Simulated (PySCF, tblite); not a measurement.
# C5H8BF3O: geometry, infrared bands and NMR shifts

Wanted: the infrared bands and NMR shifts of C5H8BF3O (`FB(F)[C@@H]1C[C@H](F)CCO1`), by calculation.

Programs: tblite 0.8.0 and PySCF 2.14.0, with density-fitted response routines of our own. Each step states its level of theory. These are calculated values for one molecule in the gas phase, unless marked as measured. Atoms count from 0, in the outputs and in this text.

## 1. Starting geometry

18 atoms, charge 0, multiplicity 1; geometry from: force field or distance geometry start.

Bonds of the start (Å): F0–B1 1.45, B1–F2 1.45, B1–C3 1.59, C3–C4 1.53, C4–C5 1.54, C5–F6 1.38, C5–C7 1.52, C7–C8 1.54, C8–O9 1.41, O9–C3 1.43, C3–H10 1.11, C4–H11 1.11, C4–H12 1.11, C5–H13 1.11, C7–H14 1.11, C7–H15 1.12, C8–H16 1.11, C8–H17 1.12.

## 2. Relaxing the molecule with GFN2-xTB

The job: settings as JSON, then the geometry in Å.

```
{"job": {"kind": "relax", "xc": "GFN2-xTB", "basis": "xTB"}, "charge": 0, "multiplicity": 1}
F      2.801300     0.176600     1.839100
B      2.574200    -0.069900     0.423700
F      3.723200    -0.244400    -0.441700
C      1.096400    -0.189900    -0.151200
C      0.334500     1.124400     0.068100
C     -1.107600     0.977500    -0.445700
F     -1.836700     2.101500    -0.099800
C     -1.742700    -0.266300     0.164900
C     -0.829000    -1.488200    -0.043100
O      0.437500    -1.260500     0.532700
H      1.188000    -0.418400    -1.233200
H      0.312900     1.390900     1.143000
H      0.830600     1.949100    -0.488200
H     -1.092800     0.889200    -1.554700
H     -1.920300    -0.108800     1.251300
H     -2.734300    -0.455100    -0.311900
H     -1.292400    -2.358700     0.461400
H     -0.751500    -1.742600    -1.126200
```

Command:

```bash
> OMP_NUM_THREADS=1 python probes_run.py task.json out
```

One launch serves the whole session: the jobs run in the order shown.

Output:

```text
step      E/eV     max force
  0    -934.92583    3.993
  1    -935.45233    2.451
  2    -935.58044    2.907
  3    -935.65849    0.628
  4    -935.68029    0.438
  5    -935.70034    0.209
  6    -935.70264    0.148
  7    -935.70634    0.136
  8    -935.70734    0.134
  9    -935.70865    0.059
 10    -935.70912    0.048
 11    -935.70954    0.040
 12    -935.70990    0.051
 13    -935.71032    0.066
 14    -935.71073    0.064
 15    -935.71117    0.051
 16    -935.71169    0.065
 17    -935.71229    0.068
 18    -935.71290    0.059
 19    -935.71342    0.052
 20    -935.71386    0.045
 21    -935.71425    0.048
 22    -935.71463    0.045
 23    -935.71494    0.043
 24    -935.71516    0.031
 25    -935.71534    0.029
 26    -935.71550    0.028
 27    -935.71565    0.025
 28    -935.71576    0.024
 29    -935.71584    0.023
 30    -935.71593    0.023
 31    -935.71603    0.030
 32    -935.71615    0.032
 33    -935.71625    0.022
 34    -935.71632    0.019
 35    -935.71638    0.017
 36    -935.71646    0.023
 37    -935.71655    0.027
 38    -935.71668    0.025
 39    -935.71682    0.027
 40    -935.71696    0.034
 41    -935.71715    0.044
 42    -935.71745    0.050
 43    -935.71790    0.062
 44    -935.71848    0.065
 45    -935.71914    0.064
 46    -935.71988    0.073
 47    -935.72083    0.093
 48    -935.70500    0.910
 49    -935.72197    0.082
 50    -935.72267    0.065
 51    -935.71593    0.708
 52    -935.72413    0.070
 53    -935.72489    0.041
 54    -935.72040    0.569
 55    -935.72574    0.043
 56    -935.72621    0.043
 57    -935.72600    0.312
 58    -935.72708    0.068
 59    -935.72740    0.080
 60    -935.72821    0.217
 61    -935.72889    0.093
 62    -935.72962    0.047
 63    -935.73070    0.059
 64    -935.73120    0.204
 65    -935.73235    0.054
 66    -935.73299    0.058
 67    -935.73346    0.102
 68    -935.73387    0.053
 69    -935.73425    0.048
 70    -935.73505    0.029
 71    -935.73524    0.034
 72    -935.73540    0.030
 73    -935.73559    0.033
 74    -935.73588    0.032
 75    -935.73617    0.047
 76    -935.73640    0.066
 77    -935.73660    0.033
 78    -935.73677    0.027
 79    -935.73705    0.032
 80    -935.73742    0.040
 81    -935.73780    0.040
 82    -935.73808    0.035
 83    -935.73830    0.043
 84    -935.73853    0.037
 85    -935.73879    0.033
 86    -935.73904    0.033
 87    -935.73921    0.036
 88    -935.73956    0.039
 89    -935.73996    0.041
 90    -935.74033    0.054
 91    -935.74060    0.045
 92    -935.74081    0.066
 93    -935.74098    0.026
 94    -935.74113    0.051
 95    -935.74124    0.033
 96    -935.74131    0.022
 97    -935.74138    0.016
 98    -935.74145    0.016
 99    -935.74149    0.018
100    -935.74152    0.020
101    -935.74154    0.018
102    -935.74157    0.019
103    -935.74159    0.013
104    -935.74162    0.017
105    -935.74165    0.012
106    -935.74168    0.013
107    -935.74171    0.016
108    -935.74174    0.014
109    -935.74178    0.013
110    -935.74181    0.014
111    -935.74184    0.010
```

Relaxation path: (not every step is listed)

```
step  energy from step 0 (eV)  largest force (eV/Å)
   0                   0.0000                3.9933
   1                  -0.5265                2.4506
   2                  -0.6546                2.9072
   3                  -0.7327                0.6277
   4                  -0.7545                0.4377
   5                  -0.7745                0.2086
   6                  -0.7768                0.1476
   7                  -0.7805                0.1363
   8                  -0.7815                0.1338
  17                  -0.7865                0.0676
  26                  -0.7897                0.0285
  35                  -0.7905                0.0168
  44                  -0.7926                0.0653
  53                  -0.7991                0.0409
  62                  -0.8038                0.0471
  71                  -0.8094                0.0337
  80                  -0.8116                0.0396
  89                  -0.8141                0.0407
  98                  -0.8156                0.0161
 106                  -0.8158                0.0135
 107                  -0.8159                0.0156
 108                  -0.8159                0.0142
 109                  -0.8159                0.0132
 110                  -0.8160                0.0140
 111                  -0.8160                0.0103
```

Close pairs (by a distance rule), those that changed most:

```
  bond  before (Å)  after (Å)  change (Å)
 F0–B1       1.455      1.307      -0.148
 B1–F2       1.449      1.317      -0.132
C7–H15       1.116      1.090      -0.026
C4–H12       1.112      1.090      -0.022
C7–H14       1.112      1.091      -0.021
C8–H16       1.108      1.091      -0.017
C4–H11       1.108      1.091      -0.016
 C3–O9       1.431      1.417      -0.015
```

The final coordinates are the input of the step that follows.

## 3. Harmonic vibrations with GFN2-xTB

The job: settings as JSON, then the geometry in Å.

```
{"job": {"kind": "ir", "xc": "GFN2-xTB", "basis": "xTB"}, "charge": 0, "multiplicity": 1}
F      3.097304    -0.798146     1.438791
B      2.596747    -0.094029     0.458415
F      3.428559     0.779384    -0.070371
C      1.104176    -0.226462    -0.096270
C      0.342682     1.113446     0.026949
C     -1.065174     0.936483    -0.532459
F     -1.787615     2.099225    -0.340344
C     -1.760735    -0.224436     0.168753
C     -0.883932    -1.471759     0.042180
O      0.407318    -1.265401     0.568370
H      1.151748    -0.467319    -1.177147
H      0.269391     1.394557     1.078965
H      0.877665     1.897156    -0.509015
H     -1.038683     0.778851    -1.619775
H     -1.888650     0.027468     1.222723
H     -2.741862    -0.404796    -0.270883
H     -1.303975    -2.299277     0.615898
H     -0.813722    -1.768627    -1.016437
```

Output:

```text
mode    cm-1     km/mol
  1      22.6      0.14
  2      93.9      0.69
  3     101.9      1.26
  4     156.4      8.61
  5     217.7      0.49
  6     287.5      6.38
  7     318.1      3.46
  8     364.1     13.64
  9     399.1      0.84
 10     431.1     28.71
 11     469.8      4.33
 12     484.0     25.61
 13     567.9     44.24
 14     589.7     23.55
 15     791.6     18.65
 16     849.8      5.60
 17     900.2      8.65
 18     924.9     15.32
 19     974.3     13.86
 20     997.1     19.82
 21    1040.1     50.66
 22    1053.4      1.21
 23    1073.4     32.28
 24    1096.9     37.87
 25    1141.4     32.67
 26    1144.5     65.56
 27    1191.6     36.43
 28    1217.4     12.41
 29    1234.8      3.28
 30    1243.6    237.65
 31    1280.7      2.44
 32    1289.6     65.13
 33    1311.2     36.02
 34    1320.3    274.09
 35    1325.3    156.95
 36    1332.5      8.13
 37    1336.8     31.47
 38    1459.0      4.36
 39    1463.0      3.34
 40    1473.8      0.89
 41    2775.3     55.47
 42    2853.0     56.48
 43    2894.6     45.69
 44    2991.8     16.28
 45    2997.3      5.45
 46    3002.8     41.02
 47    3007.2     10.65
 48    3009.9     32.77
```

The strongest bands and the atoms that carry them (share of the mass-weighted mode):

```
cm⁻¹  km/mol                       atoms
1040    50.7            C5 39 %, F6 17 %
1144    65.6   C5 24 %, C7 12 %, C3 10 %
1244   237.7            B1 44 %, F2 14 %
1290    65.1          H13 36 %, H10 17 %
1320   274.1  B1 45 %, F0 12 %, H13 11 %
1325   156.9           B1 30 %, H13 12 %
2775    55.5                    H10 94 %
2853    56.5                    H17 93 %
```

## 4. Shielding tensors: PBE0/pcSseg-1

The job, as its differences from that of step 3:

```diff
@@ -1,2 +1,2 @@
-{"job": {"kind": "ir", "xc": "GFN2-xTB", "basis": "xTB"}, "charge": 0, "multiplicity": 1}
+{"job": {"kind": "nmr", "xc": "PBE0", "basis": "pcSseg-1"}, "charge": 0, "multiplicity": 1}
 F      3.097304    -0.798146     1.438791
```

Level: GIAO PBE0/pcSseg-1 NMR shielding, non-relativistic, gas phase.

Output:

```text
coarse grid: 15824 points
cycle   1  E = -594.1678373135  dE =  1.374e+00  |g| = 8.887e-01  |ddm| = 3.715e+00
cycle   2  E = -594.0416497997  dE =  1.262e-01  |g| = 1.287e+00  |ddm| = 1.511e+00
cycle   3  E = -594.2988200729  dE = -2.572e-01  |g| = 9.350e-02  |ddm| = 9.586e-01
cycle   4  E = -594.3002006986  dE = -1.381e-03  |g| = 4.769e-02  |ddm| = 9.178e-02
cycle   5  E = -594.3006487722  dE = -4.481e-04  |g| = 9.107e-03  |ddm| = 3.839e-02
cycle   6  E = -594.3006591053  dE = -1.033e-05  |g| = 3.921e-03  |ddm| = 7.733e-03
cycle   7  E = -594.3006618757  dE = -2.770e-06  |g| = 3.867e-04  |ddm| = 3.021e-03
final grid: 156248 points
cycle   8  E = -594.3874325437  dE = -8.574e-05  |g| = 1.233e-02  |ddm| = 3.641e-02
cycle   9  E = -594.3874003774  dE =  3.217e-05  |g| = 1.833e-02  |ddm| = 2.014e-02
cycle  10  E = -594.3874615703  dE = -6.119e-05  |g| = 1.306e-03  |ddm| = 1.258e-02
cycle  11  E = -594.3874618908  dE = -3.205e-07  |g| = 3.408e-04  |ddm| = 1.509e-03
cycle  12  E = -594.3874619129  dE = -2.212e-08  |g| = 9.238e-05  |ddm| = 3.537e-04
cycle  13  E = -594.3874619142  dE = -1.281e-09  |g| = 4.076e-05  |ddm| = 8.661e-05
cycle  14  E = -594.3874619145  dE = -2.433e-10  |g| = 5.399e-06  |ddm| = 3.018e-05
converged SCF energy = -594.3874619145

GIAO shielding tensors (ppm)
atom      isotropic    diamagn.    paramagn.     s11        s22        s33       span
  0 F      242.955     465.617    -222.663     61.737    283.780    383.347    321.611
  1 B       74.076     192.011    -117.935     51.328     83.446     87.453     36.125
  2 F      252.278     466.697    -214.420     78.342    296.504    381.987    303.645
  3 C      118.205     252.890    -134.685     90.779     94.400    169.436     78.657
  4 C      149.253     250.683    -101.430    141.505    146.384    159.871     18.367
  5 C       93.622     243.434    -149.811     58.420     70.985    151.462     93.042
  6 F      366.609     471.191    -104.582    342.436    364.624    392.766     50.330
  7 C      149.372     250.151    -100.778    143.896    145.787    158.433     14.537
  8 C      116.249     245.091    -128.842     87.251     94.621    166.875     79.624
  9 O      287.733     397.522    -109.790    243.034    289.374    330.790     87.756
 10 H       28.471      32.088      -3.617     25.068     27.711     32.634      7.566
 11 H       30.096      31.773      -1.677     26.826     29.359     34.102      7.276
 12 H       29.691      31.142      -1.451     25.104     28.985     34.983      9.879
 13 H       27.046      30.714      -3.668     23.792     28.346     29.002      5.210
 14 H       29.952      30.620      -0.669     27.205     27.907     34.743      7.538
 15 H       29.818      29.403       0.415     26.044     27.502     35.909      9.865
 16 H       27.432      28.636      -1.204     22.344     26.513     33.439     11.095
 17 H       28.375      30.089      -1.715     23.224     28.028     33.873     10.648
```

Run time: 73 s. Hardware: 1 thread of Arm Neoverse N1, shared host; peak memory 0.94 GiB.

The references, computed at this level on geometries of the same kind, shield at (ppm): 1H TMS 31.72, 13C TMS 186.9, 19F CFCl3 170.9, 17O H2O 336.1, 11B BF3·OEt2 100.1. Their shielding less the atom's gives the shift. The references are single molecules in the gas phase, so shifts against H2O, NH3, PH3, H3PO4 or CFCl3 are not on the usual liquid scales and can be off by tens of ppm. Atoms listed in one row are averaged.

```
 atoms                              environment  σ (ppm)  δ (ppm)  δ scaled to CDCl3
    C5                       sp3 CH bonded to F     93.6     93.3               89.1
    C8                      sp3 CH2 bonded to O    116.2     70.7               67.1
    C3                 sp3 CH bonded to B and O    118.2     68.7               65.2
    C4                        sp3 CH2 in a ring    149.3     37.7               34.9
    C7                        sp3 CH2 in a ring    149.4     37.6               34.7
   H13        hydrogen on an sp3 CH bonded to F    27.05     4.67               4.51
   H16       hydrogen on an sp3 CH2 bonded to O    27.43     4.29               4.15
   H17       hydrogen on an sp3 CH2 bonded to O    28.37     3.34               3.26
   H10  hydrogen on an sp3 CH bonded to B and O    28.47     3.25               3.17
   H12         hydrogen on an sp3 CH2 in a ring    29.69     2.03               2.02
   H15         hydrogen on an sp3 CH2 in a ring    29.82     1.90               1.90
   H14         hydrogen on an sp3 CH2 in a ring    29.95     1.77               1.77
   H11         hydrogen on an sp3 CH2 in a ring    30.10     1.62               1.63
F0, F2                     fluorine bonded to B    247.6    -76.7                  –
    F6                fluorine on an sp3 carbon    366.6   -195.7                  –
    B1                   boron bonded to C, 2 F     74.1     26.0                  –
    O9                             ether oxygen    287.7     48.3                  –
```

The scaled column applies a straight-line fit of computed shieldings to shifts measured in CDCl3, and one for carbons that bear F (root-mean-square error 0.16 ppm for H, 1.9 ppm for C).

The run also stored atomic charges by several schemes (e):

```
 atoms  Mulliken    IAO  Hirshfeld  ESP fit
F0, F2     -0.28  -0.30      -0.13    -0.29
    B1      0.79   0.75       0.32     0.70
    C3     -0.17  -0.10      -0.03     0.04
    C4     -0.21  -0.29      -0.09    -0.32
    C5      0.17   0.19       0.06     0.40
    F6     -0.33  -0.33      -0.12    -0.31
    C7     -0.23  -0.30      -0.09    -0.27
    C8      0.06  -0.05       0.01     0.15
    O9     -0.50  -0.39      -0.15    -0.44
```

Mayer bond orders: F0–B1 1.18, B1–F2 1.11, B1–C3 0.91, C3–C4 0.99, C4–C5 1.02, C5–F6 0.88, C5–C7 1.02, C7–C8 1.02, C8–O9 0.93, O9–C3 0.89.

Ring of atoms C3, C4, C5, C7, C8, O9: NICS(0) -4.4, NICS(1) -3.0, NICS(1)zz 1.1 ppm (means of both faces).

## 5. What came out

| quantity | value |
| --- | --- |
| strongest single infrared mode (GFN2-xTB) | 1320 cm⁻¹, 274 km/mol |
| zero-point energy (GFN2-xTB) | 83.6 kcal/mol |
| 13C shifts against TMS (PBE0/pcSseg-1) | 93.3, 70.7, 68.7, 37.7, 37.6 ppm |
| 1H shifts against TMS (PBE0/pcSseg-1) | 4.67, 4.29, 3.34, 3.25, 2.03, 1.90, 1.77, 1.62 ppm |
| 19F shifts against CFCl3 (PBE0/pcSseg-1, means over atoms taken as alike) | -76.7, -195.7 ppm |
| 11B shifts against BF3·OEt2 (PBE0/pcSseg-1) | 26.0 ppm |
| 17O shifts against H2O (PBE0/pcSseg-1) | 48.3 ppm |

Relaxing lowered the energy by 0.816 eV in 111 steps; the close pair that moved most is F0–B1, from 1.455 to 1.307 Å. All 48 modes are real, so the xTB geometry is a minimum. The strongest single mode, at 1320 cm⁻¹, has its largest shares on B1, F0 and H13 (the list is cut at 3 atoms). Unscaled tight-binding wavenumbers are off by several per cent, some by more. Its intensities can rank the bands wrongly. The most deshielded hydrogen is H13 (hydrogen on an sp3 CH bonded to F), at 4.67 ppm: its carbon carries F, an electronegative neighbour. At PBE0/pcSseg-1: The largest span, 313 ppm, is at F0, F2, where the paramagnetic term is -219 ppm.
